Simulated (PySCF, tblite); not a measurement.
# C3H12N2Si4: geometry, infrared bands and NMR shifts

Aim: predict the infrared bands and NMR shifts of C3H12N2Si4 (`C#C[SiH2]N([SiH2][SiH3])[SiH2]N=C`).

Computed with tblite 0.8.0 and PySCF 2.14.0, with density-fitted response routines of our own, on a single molecule in the gas phase. Atoms count from 0, in the outputs and in this text.

## Step 1: Starting geometry

21 atoms, charge 0, multiplicity 1; geometry from: force field or distance geometry start.

Bonds of the start (Å): C0–C1 1.20, C1–Si2 1.88, Si2–N3 1.68, N3–Si4 1.71, Si4–Si5 2.33, N3–Si6 1.68, Si6–N7 1.74, N7–C8 1.28, C0–H9 1.06, Si2–H10 1.49, Si2–H11 1.49, Si4–H12 1.49, Si4–H13 1.50, Si5–H14 1.50, Si5–H15 1.48, Si5–H16 1.48, Si6–H17 1.47, Si6–H18 1.47, C8–H19 1.10, C8–H20 1.12.

## Step 2: Relaxing the molecule with GFN2-xTB

What the job is given:

```
{"job": {"kind": "relax", "xc": "GFN2-xTB", "basis": "xTB"}, "charge": 0, "multiplicity": 1}
C     -0.399900     4.187600    -0.541100
C     -0.830000     3.075600    -0.677400
Si    -1.459400     1.316600    -0.858300
N     -0.463500     0.214100    -0.082300
Si    -1.290000    -1.272200     0.109300
Si    -0.302200    -2.963300     1.372600
Si     0.935300     0.010600    -0.997500
N      2.082600    -0.679400     0.114700
C      2.657600     0.133400     0.919800
H     -0.044900     5.183100    -0.420400
H     -2.823800     1.296400    -0.255600
H     -1.625200     0.973300    -2.296000
H     -2.572500    -0.976300     0.811200
H     -1.664300    -1.801100    -1.238800
H      0.197100    -2.427900     2.680100
H      0.804400    -3.630600     0.647000
H     -1.315400    -4.004900     1.674400
H      1.505200     1.293100    -1.433000
H      0.738600    -0.893500    -2.141400
H      3.393200    -0.251600     1.648100
H      2.468100     1.233900     0.964200
```

Command:

```
$ OMP_NUM_THREADS=1 python probes_run.py task.json out
```

This one command runs all jobs of the session in turn.

**Question.** This job is followed by: GFN2-xTB harmonic vibrations, gas phase; GIAO PBE0/pcSseg-1 NMR shielding, non-relativistic, gas phase. Predict these results of the whole session: strongest single infrared mode (GFN2-xTB); zero-point energy (GFN2-xTB); ¹³C shifts against TMS (PBE0/pcSseg-1); ¹H shifts against TMS (PBE0/pcSseg-1, means over atoms taken as alike); ²⁹Si shifts against TMS (PBE0/pcSseg-1); ¹⁵N shifts against NH3 (PBE0/pcSseg-1).

**Answer**, as computed:

| quantity | value |
| --- | --- |
| strongest single infrared mode (GFN2-xTB) | 2224 cm⁻¹, 669 km/mol |
| zero-point energy (GFN2-xTB) | 79.7 kcal/mol |
| ¹³C shifts against TMS (PBE0/pcSseg-1) | 175.2, 102.4, 89.8 ppm |
| ¹H shifts against TMS (PBE0/pcSseg-1, means over atoms taken as alike) | 8.87, 8.71, 5.35, 5.34, 5.03, 3.40, 1.94 ppm |
| ²⁹Si shifts against TMS (PBE0/pcSseg-1) | -31.5, -39.3, -54.9, -113.3 ppm |
| ¹⁵N shifts against NH3 (PBE0/pcSseg-1) | 416.4, 8.4 ppm |

Relaxing lowered the energy by 0.960 eV in 229 steps; the close pair that moved most is Si2–N3, from 1.676 to 1.739 Å. The lowest mode is slightly imaginary (7i cm⁻¹), a soft motion within the noise of the Hessian, so the minimum is not strictly shown. The strongest single mode, at 2224 cm⁻¹, moves mainly H18 and H17. Unscaled tight-binding wavenumbers are off by several per cent, some by more. Its intensities can rank the bands wrongly. At PBE0/pcSseg-1: The largest span, 797 ppm, is at N7, where the paramagnetic term is -484 ppm.

Wall time with 21 atoms in the input: PBE0/pcSseg-1 NMR shielding in PySCF, 1.9 min, on one thread of Arm Neoverse N1. Time covers all that its run computed. The hosts were shared with other jobs, which can slow a run.
